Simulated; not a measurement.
# Y2Ge: one candidate structure, part 2 of 2

Aim: relax Y2Ge from this start, TbCd2 type (P6/mmm, No. 191), and see where it ends.

DFT PBE, scalar-relativistic, plane waves, PAW.

### Step 4. Full relaxation

Input file input.yaml:

```yaml
crystal:
  lattice:
    - [5.1424404899, 0.0, 0.0]
    - [-2.571220245, 4.4534841017, 0.0]
    - [0.0, 0.0, 3.1775559082]
  atoms:
    - { symbol: "Y", position: [0.3333333333, 0.6666666667, 0.5] }
    - { symbol: "Y", position: [0.6666666667, 0.3333333333, 0.5] }
    - { symbol: Ge, position: [0.0, 0.0, 0.0] }
basis:
  ecutwfc: 420
kpoints:
  mp_grid: { grid: [12, 12, 14] }
hamiltonian:
  xc: pbe
scf:
  occupations: { method: gaussian, width: 0.1 }
output:
  forces: true
  stress: true
  eigenvalues: true
relax:
  adjacent_minimum: "off"
  f_tol: 0.01
  max_steps: 80
  cell: { stress_tol: 0.05 }
```

Started as:

```sh
$ dft run input.yaml --threads 1 --pin off --max-ram 2560MiB --backend cpu --events-out ev --progress --plain --runs-dir out
```

The program printed, shortened:

```text
Warning: RAYON_NUM_THREADS=1 ignored (pool sized by the plan → 1); use --threads N
[...]
Pseudopotentials: kind: paw
Pseudopotential: Y, paw, valence charge 11, recommended cutoff 420 eV (normal), Y.paw
Pseudopotential: Ge, paw, valence charge 14, recommended cutoff 420 eV (normal), Ge.paw
Functional definition: PBE
[...]
Crystal: 3 atoms, lattice volume = 72.772 Å³
[...]
  F+E_penalty+E_count = -11992.16076265 eV   max|allowed force component| = 2.930e-17 eV/Å   (the final SCF, on the basis selected at the relaxed cell)
  cell:  # Å, volume = 72.1635 Å³
    - [5.13748440101334, 2.8839526611695237e-11, 0.0]
    - [-2.5687422005316454, 4.449192002809412, 0.0]
    - [0.0, 0.0, 3.1570824233597046]
  atoms:
    - { symbol: Y, position: [0.3333333333333332, 0.6666666666666665, 0.5] }
    - { symbol: Y, position: [0.6666666666666665, 0.3333333333333332, 0.5] }
    - { symbol: Ge, position: [-5.790697698560315e-37, 3.0031573476683532e-36, 0.0] }
```

It took 25 s on 1 thread of Intel Xeon 6975P-C (Granite Rapids), shared host; peak memory 0.55 GiB.

The steps of the relaxation:

```csv
step,E - E(step 1) (eV/cell),largest force component (eV/Å),pressure (GPa),volume (Å³)
1,0.0000,0.0000,-0.44,72.77
2,-0.0012,0.0000,0.14,71.97
3,-0.0015,0.0000,-0.01,72.16
4,-0.0014,0.0000,-0.01,72.16
```

Step 1 is the start. Step 4 repeats the geometry before it on a plane-wave basis chosen anew for that cell, so its energy need not be comparable with the rows above.

|  | before | after | change |
| --- | --- | --- | --- |
| a (Å) | 5.142 | 5.137 | -0.1 % |
| b (Å) | 5.142 | 5.137 | -0.1 % |
| c (Å) | 3.178 | 3.157 | -0.6 % |
| volume (Å³/atom) | 24.26 | 24.05 | -0.8 % |
| shortest distance (Å) | 2.969 | 2.966 | -0.1 % |
| space group (0.01 Å) | P6/mmm | P6/mmm | same |

Forces and stress were held to the start's 24 operations: a distortion of lower symmetry was not tested.

### Step 5. Variant: xc_grid 1, mp_grid.grid [18, 18, 21], mixing.algorithm anderson, mixing.beta 0.2, mixing.ndim 16

Input file input.yaml:

```yaml
crystal:
  lattice:
    - [5.137484401, 0.0, 0.0]
    - [-2.5687422005, 4.4491920028, 0.0]
    - [0.0, 0.0, 3.1570824234]
  atoms:
    - { symbol: "Y", position: [0.3333333333, 0.6666666667, 0.5] }
    - { symbol: "Y", position: [0.6666666667, 0.3333333333, 0.5] }
    - { symbol: Ge, position: [0.0, 0.0, 0.0] }
basis:
  ecutwfc: 420
  xc_grid: 1
kpoints:
  mp_grid: { grid: [18, 18, 21] }
hamiltonian:
  xc: pbe
scf:
  occupations: { method: gaussian, width: 0.1 }
  mixing: { algorithm: anderson, beta: 0.2, ndim: 16 }
output:
  forces: true
  eigenvalues: true
  stress: true
```

Started as:

```sh
$ dft run input.yaml --threads 1 --pin off --max-ram 2560MiB --backend cpu --events-out ev --progress --plain --runs-dir out
```

The program printed, shortened:

```text
Warning: RAYON_NUM_THREADS=1 ignored (pool sized by the plan → 1); use --threads N
[...]
Pseudopotentials: kind: paw
Pseudopotential: Y, paw, valence charge 11, recommended cutoff 420 eV (normal), Y.paw
Pseudopotential: Ge, paw, valence charge 14, recommended cutoff 420 eV (normal), Ge.paw
Functional definition: PBE
[...]
Crystal: 3 atoms, lattice volume = 72.163 Å³
Basis set: ecut = 420 eV, 1409 PW (Γ)
[...]
Fermi energy:    11.885695 eV
[...]
--- Forces (eV/Å), atoms counted from 1 ---
  atom   1  Y     -0.00000000    -0.00000000     0.00000000
  atom   2  Y     -0.00000000     0.00000000    -0.00000000
  atom   3  Ge     0.00000000     0.00000000     0.00000000
[...]
--- Stress (GPa, compression-positive) ---
       -0.032494      -0.000000      -0.000000
       -0.000000      -0.032494      -0.000000
        0.000000      -0.000000      -0.025201
  P = ⅓ Tr σ = -0.0301 GPa (-0.301 kbar)
--- Band table (eV; the first three rows and the last of 407) ---
[... band rows left out ...]
[...]
```

Run time: 19 s. Hardware: 1 thread of Intel Xeon 6975P-C (Granite Rapids), shared host; peak memory 0.76 GiB.

```
    run     ending  energy change  pressure (GPa)  gap (eV)  force (eV/Å)  cycles  time
 step 4  converged              0             0.0      0.00          0.00       -  25 s
variant  converged  -0.1 meV/atom             0.0      0.00          0.00       8  19 s
```

Changing the numerical grids, k-point mesh and mixing leaves the energy as it was (-0.1 meV/atom).

### Step 6. Results

The summary covers parts 1 to 2. Changes of volume or cell count from the first structure of part 1.

Formation energies count from the elements, computed with the same settings in runs not shown here.

| quantity | value |
| --- | --- |
| cell | a = 5.137 Å, b = 5.137 Å, c = 3.157 Å, α = 90.00°, β = 90.00°, γ = 120.00° |
| space group | P6/mmm (No. 191) |
| volume | 24.05 Å³/atom |
| gap on the mesh | none (metal) |
| formation energy from the elements | +0.056 eV/atom |

The space group stayed P6/mmm, and from the first guess the volume went from 21.96 to 24.05 Å³/atom. The formation energy of +0.06 eV/atom is positive, so the elements lie lower than this structure; another structure of the compound can lie lower.
